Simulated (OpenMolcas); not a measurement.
# Cr²⁺ among point charges: CASSCF and CASPT2 levels and susceptibility, part 2 of 2

Aim: the splitting of the states of Cr²⁺ in the field of 6 point charges, its lowest levels with spin-orbit coupling and its magnetic susceptibility.

OpenMolcas 26.06; ANO-RCC-VDZP, DKH2, active space 4 electrons in 5 orbitals (3d), orbitals: per spin and parity. Surroundings: 6 point charges of -1.5 e arranged as an octahedron (Oh), 1.99 Å from the ion. The steps go on from the part before.

## Step 7: CASPT2: IPEA 0.25, imaginary shift 0.1 (closed shells correlated: 3s 3p)

a.inp reads:

```
>>> COPY JOB001 $Project.JobIph
&CASPT2
Multistate=5 1 2 3 4 5
NoMult
Frozen=2 3
IPEA=0.25
Imaginary=0.1
MaxIter=60
WThr=0.0 0.3 0.05
PrWF=0.5
NoMix
>>> COPY JOB002 $Project.JobIph
&CASPT2
Multistate=45 1 2 3 4 5 6 7 8 9 10 11 12 13 14 15 16 17 18 19 20 21 22
23 24 25 26 27 28 29 30 31 32 33 34 35 36 37 38 39 40 41 42 43 44 45
NoMult
Frozen=2 3
IPEA=0.25
Imaginary=0.1
MaxIter=60
WThr=0.0 0.3 0.05
PrWF=0.5
NoMix
>>> COPY JOB003 $Project.JobIph
&CASPT2
Multistate=50 1 2 3 4 5 6 7 8 9 10 11 12 13 14 15 16 17 18 19 20 21 22
23 24 25 26 27 28 29 30 31 32 33 34 35 36 37 38 39 40 41 42 43 44 45 46
47 48 49 50
NoMult
Frozen=2 3
IPEA=0.25
Imaginary=0.1
MaxIter=60
WThr=0.0 0.3 0.05
PrWF=0.5
NoMix
```

On the command line:

```console
> OMP_NUM_THREADS=1 MOLCAS_MEM=1689 MOLCAS_PROJECT=a pymolcas a.inp > a.log
```

The log of the run:

```text
Orbital specifications:
      -----------------------

      Symmetry species                           1   2
                                                ag  au
      Frozen orbitals                            2   3
      Inactive orbitals                          1   3
      Active orbitals                            5   0
      Secondary orbitals                         7  13
      Deleted orbitals                           0   0
      Number of basis functions                 15  19
Type of calculation                        SS-CASPT2
      Fock operator                              state-specific
      IPEA shift                                 0.25
      Real shift                                 0.00
      Imaginary shift                            0.10
      The input orbitals will be transformed to quasi-canonical
Reference energy:       -1053.6706018558
      E2 (Non-variational):      -0.3043354137
      Shift correction:          -0.0001363843
      E2 (Variational):          -0.3044717980
      Total energy:           -1053.9750736538
      Residual norm:              0.0000002603
      Reference weight:           0.94602
      Contributions to the CASPT2 correlation energy
      Active & Virtual Only:         -0.0449697846
      One Inactive Excited:          -0.1427506489
      Two Inactive Excited:          -0.1166149802
Reference energy:       -1053.6706018558
      E2 (Non-variational):      -0.3042787670
      Shift correction:          -0.0001361693
      E2 (Variational):          -0.3044149362
      Total energy:           -1053.9750167920
      Residual norm:              0.0000006388
      Reference weight:           0.94604
      Contributions to the CASPT2 correlation energy
      Active & Virtual Only:         -0.0449696775
      One Inactive Excited:          -0.1426925006
      Two Inactive Excited:          -0.1166165889
::    CASPT2 Root  1     Total energy:  -1053.97507365
::    CASPT2 Root  2     Total energy:  -1053.97501679
::    CASPT2 Root  3     Total energy:  -1053.94481573
::    CASPT2 Root  4     Total energy:  -1053.94481580
::    CASPT2 Root  5     Total energy:  -1053.94481573
Orbital specifications:
      -----------------------

      Symmetry species                           1   2
                                                ag  au
      Frozen orbitals                            2   3
      Inactive orbitals                          1   3
      Active orbitals                            5   0
      Secondary orbitals                         7  13
      Deleted orbitals                           0   0
      Number of basis functions                 15  19
Type of calculation                        SS-CASPT2
      Fock operator                              state-specific
      IPEA shift                                 0.25
      Real shift                                 0.00
      Imaginary shift                            0.10
      The input orbitals will be transformed to quasi-canonical
Reference energy:       -1053.6000200388
      E2 (Non-variational):      -0.3114526834
      Shift correction:          -0.0001499038
      E2 (Variational):          -0.3116025872
      Total energy:           -1053.9116226260
      Residual norm:              0.0000007501
      Reference weight:           0.94438
      Contributions to the CASPT2 correlation energy
      Active & Virtual Only:         -0.0500320228
      One Inactive Excited:          -0.1440630795
      Two Inactive Excited:          -0.1173575810
Reference energy:       -1053.6000200388
      E2 (Non-variational):      -0.3114458008
      Shift correction:          -0.0001498364
      E2 (Variational):          -0.3115956372
      Total energy:           -1053.9116156760
      Residual norm:              0.0000007459
      Reference weight:           0.94438
      Contributions to the CASPT2 correlation energy
      Active & Virtual Only:         -0.0500399217
      One Inactive Excited:          -0.1440479037
      Two Inactive Excited:          -0.1173579754
::    CASPT2 Root  1     Total energy:  -1053.91162263
::    CASPT2 Root  2     Total energy:  -1053.91161568
::    CASPT2 Root  3     Total energy:  -1053.91169784
::    CASPT2 Root  4     Total energy:  -1053.89293729
::    CASPT2 Root  5     Total energy:  -1053.89277603
::    CASPT2 Root  6     Total energy:  -1053.89659461
::    CASPT2 Root  7     Total energy:  -1053.89655930
::    CASPT2 Root  8     Total energy:  -1053.89675307
::    CASPT2 Root  9     Total energy:  -1053.89244209
::    CASPT2 Root 10     Total energy:  -1053.89235621
::    CASPT2 Root 11     Total energy:  -1053.89243171
::    CASPT2 Root 12     Total energy:  -1053.88795126
::    CASPT2 Root 13     Total energy:  -1053.88226310
::    CASPT2 Root 14     Total energy:  -1053.86469379
::    CASPT2 Root 15     Total energy:  -1053.86474217
::    CASPT2 Root 16     Total energy:  -1053.86469810
::    CASPT2 Root 17     Total energy:  -1053.86862534
::    CASPT2 Root 18     Total energy:  -1053.86846274
::    CASPT2 Root 19     Total energy:  -1053.86041657
::    CASPT2 Root 20     Total energy:  -1053.86041637
::    CASPT2 Root 21     Total energy:  -1053.86048733
::    CASPT2 Root 22     Total energy:  -1053.85358774
::    CASPT2 Root 23     Total energy:  -1053.85359986
::    CASPT2 Root 24     Total energy:  -1053.85359256
::    CASPT2 Root 25     Total energy:  -1053.83825288
::    CASPT2 Root 26     Total energy:  -1053.83825938
::    CASPT2 Root 27     Total energy:  -1053.83826074
::    CASPT2 Root 28     Total energy:  -1053.82941542
::    CASPT2 Root 29     Total energy:  -1053.82942205
::    CASPT2 Root 30     Total energy:  -1053.82936497
Orbital specifications:
      -----------------------

      Symmetry species                           1   2
                                                ag  au
      Frozen orbitals                            2   3
      Inactive orbitals                          1   3
      Active orbitals                            5   0
      Secondary orbitals                         7  13
      Deleted orbitals                           0   0
      Number of basis functions                 15  19
Type of calculation                        SS-CASPT2
      Fock operator                              state-specific
      IPEA shift                                 0.25
      Real shift                                 0.00
      Imaginary shift                            0.10
      The input orbitals will be transformed to quasi-canonical
Reference energy:       -1053.5565281473
      E2 (Non-variational):      -0.3184874743
      Shift correction:          -0.0001633378
      E2 (Variational):          -0.3186508121
      Total energy:           -1053.8751789594
      Residual norm:              0.0000005046
      Reference weight:           0.94182
      Contributions to the CASPT2 correlation energy
      Active & Virtual Only:         -0.0527113728
      One Inactive Excited:          -0.1478722528
      Two Inactive Excited:          -0.1179038487
Reference energy:       -1053.5565281473
      E2 (Non-variational):      -0.3176078377
      Shift correction:          -0.0001584810
      E2 (Variational):          -0.3177663187
      Total energy:           -1053.8742944660
      Residual norm:              0.0000008962
      Reference weight:           0.94261
      Contributions to the CASPT2 correlation energy
      Active & Virtual Only:         -0.0520939448
      One Inactive Excited:          -0.1476968471
      Two Inactive Excited:          -0.1178170458
::    CASPT2 Root  1     Total energy:  -1053.87517896
::    CASPT2 Root  2     Total energy:  -1053.87429447
::    CASPT2 Root  3     Total energy:  -1053.87441109
::    CASPT2 Root  4     Total energy:  -1053.87021000
::    CASPT2 Root  5     Total energy:  -1053.86987673
::    CASPT2 Root  6     Total energy:  -1053.86556887
::    CASPT2 Root  7     Total energy:  -1053.85341880
::    CASPT2 Root  8     Total energy:  -1053.85617678
::    CASPT2 Root  9     Total energy:  -1053.85618582
::    CASPT2 Root 10     Total energy:  -1053.85627620
::    CASPT2 Root 11     Total energy:  -1053.85155435
::    CASPT2 Root 12     Total energy:  -1053.85306276
::    CASPT2 Root 13     Total energy:  -1053.85148298
::    CASPT2 Root 14     Total energy:  -1053.83859020
::    CASPT2 Root 15     Total energy:  -1053.83886828
::    CASPT2 Root 16     Total energy:  -1053.82185441
::    CASPT2 Root 17     Total energy:  -1053.82167732
::    CASPT2 Root 18     Total energy:  -1053.82187791
::    CASPT2 Root 19     Total energy:  -1053.82396936
::    CASPT2 Root 20     Total energy:  -1053.82265935
::    CASPT2 Root 21     Total energy:  -1053.82324442
::    CASPT2 Root 22     Total energy:  -1053.79609248
::    CASPT2 Root 23     Total energy:  -1053.79604650
::    CASPT2 Root 24     Total energy:  -1053.79606341
::    CASPT2 Root 25     Total energy:  -1053.79743124
::    CASPT2 Root 26     Total energy:  -1053.79749878
::    CASPT2 Root 27     Total energy:  -1053.79751939
::    CASPT2 Root 28     Total energy:  -1053.78001234
::    CASPT2 Root 29     Total energy:  -1053.78769145
::    CASPT2 Root 30     Total energy:  -1053.78767187
```

This run took 13 s in all on 1 thread of Intel Xeon Platinum 8259CL at 2.50GHz (Skylake/Cascade Lake), shared host.

SS-CASPT2: lowest energy less the reference's lowest, -0.3044 hartree; reference weights 0.923 to 0.948.

Spin-free states, with their symmetry labels:

| state | degeneracy | E (cm-1) | free-ion L (%) |
| --- | --- | --- | --- |
| 5E | 2 | 0 | D (100) |
| 5T2 | 3 | 6635 | D (100) |
| 3T1 | 3 | 13915 | H (57) |
| 3T1 | 3 | 17209 | H (44) |
| 3E | 2 | 18038 | H (96) |
| 3T2 | 3 | 18136 | H (49) |
| 3A2 | 1 | 19115 | F (100) |
| 3A1 | 1 | 20363 | G (100) |
| 1T2 | 3 | 22039 | G (50) |
| 1E | 2 | 23045 | I (82) |
| 3E | 2 | 23374 | G (86) |
| 1A1 | 1 | 24027 | G (43) |
| 3T1 | 3 | 24215 | H (66) |
| 3T2 | 3 | 25153 | H (46) |
| 1T2 | 3 | 26081 | I (61) |
| 3T1 | 3 | 26656 | G (53) |
| 1A2 | 1 | 26694 | I (98) |
| 1T1 | 3 | 26998 | I (52) |
| 3E | 2 | 28955 | D (87) |
| 1E | 2 | 29918 | G (73) |
| 3T2 | 3 | 30021 | G (78) |
| 3T2 | 3 | 30489 | D (92) |
| 3T1 | 3 | 31965 | F (40) |
| 1A1 | 1 | 33157 | S (56) |

With spin-orbit coupling:

```csv
E (cm-1),Degeneracy,Label,2S+1
0,1,A1,5
7,3,T1,5
13,2,E,5
19,3,T2,5
25,1,A2,5
6540,3,T2,5
6540,3,T1,5
6540,1,A1,5
6720,3,T1,5
6720,2,E,5
6830,3,T2,5
13800,1,A1,3
13880,3,T1,3
13970,3,T2,3
13980,2,E,3
16890,1,A1,3
17060,3,T1,3
17420,3,T2,3
17430,2,E,3
18050,3,T2,3
18050,3,T1,3
18080,2,E,3
18110,3,T1,3
18210,3,T2,3
```

Powder χT (cm³ K/mol): 1.13 at 2 K, 2.13 at 5 K, 2.59 at 10 K, 2.79 at 20 K, 2.87 at 50 K, 2.90 at 100 K, 2.91 at 150 K, 2.92 at 200 K, 2.93 at 250 K, 2.94 at 300 K.

A ligand-field fit to the states below 45000 cm-1 gives 10Dq = 6853 cm-1, B = 821 cm-1 and C = 3370 cm-1 (C/B = 4.10), with a deviation of 723 cm-1.

## Step 8: The methods side by side

A. CASSCF
B. SS-CASPT2, IPEA 0.25, imaginary shift 0.1 (closed shells correlated: 3s 3p)

| method | ground state | first state of that spin (cm-1) | first gap with spin-orbit (cm-1) | χT at 300 K |
| --- | --- | --- | --- | --- |
| A | 5E | 5T2 5735 | 7.1 | 2.93 |
| B | 5E | 5T2 6635 | 6.7 | 2.94 |

## Step 9: What came out

The summary covers parts 1 to 2.

| quantity | value |
| --- | --- |
| method | SS-CASPT2, IPEA 0.25, imaginary shift 0.1 (closed shells correlated: 3s 3p) |
| spin-free ground state | 5E, 2-fold in its orbital part |
| first state of the same spin within the active space | 5T2 at 6630 cm⁻¹ |
| lowest level | 1-fold A1 |
| next level | 6.7 cm⁻¹ |
| χT at 300 K | 2.94 cm³ K/mol |
| effective moment at 300 K | 4.85 μB |

Cost by method:

| method | time of its own steps | time with the reference |
| --- | --- | --- |
| A. CASSCF | 49 s | 49 s |
| B. SS-CASPT2, IPEA 0.25, imaginary shift 0.1, +3s 3p | 13 s | 61 s |

Times are of one thread on a shared host.

In words: The spin-free ground state (5E) comes to 100 % from free-ion D terms and keeps the highest spin of the shell. χT at 300 K is 2.94, against 3.01 cm³ K/mol for the spin alone; near agreement at one temperature doesn't show that the orbital moment is quenched. An active space of the d shell alone favours high spin; real ions in strong fields can be low spin. A ligand-field fit to the states below 45000 cm-1 gives 10Dq = 6853 cm-1, B = 821 cm-1 and C = 3370 cm-1 (C/B = 4.10), with a deviation of 723 cm-1. CASPT2 does not keep the components of a term degenerate, and the means are used. An orbital doublet at a regular site is open to a Jahn-Teller distortion, which this geometry leaves out. The field of point charges can differ much from that of real complexes. With metal d orbitals alone active, the gaps between spin states are rough; where two lie within a few thousand cm-1, their order is open. Point charges carry no covalency, so the field is a model and not that of real ligands.
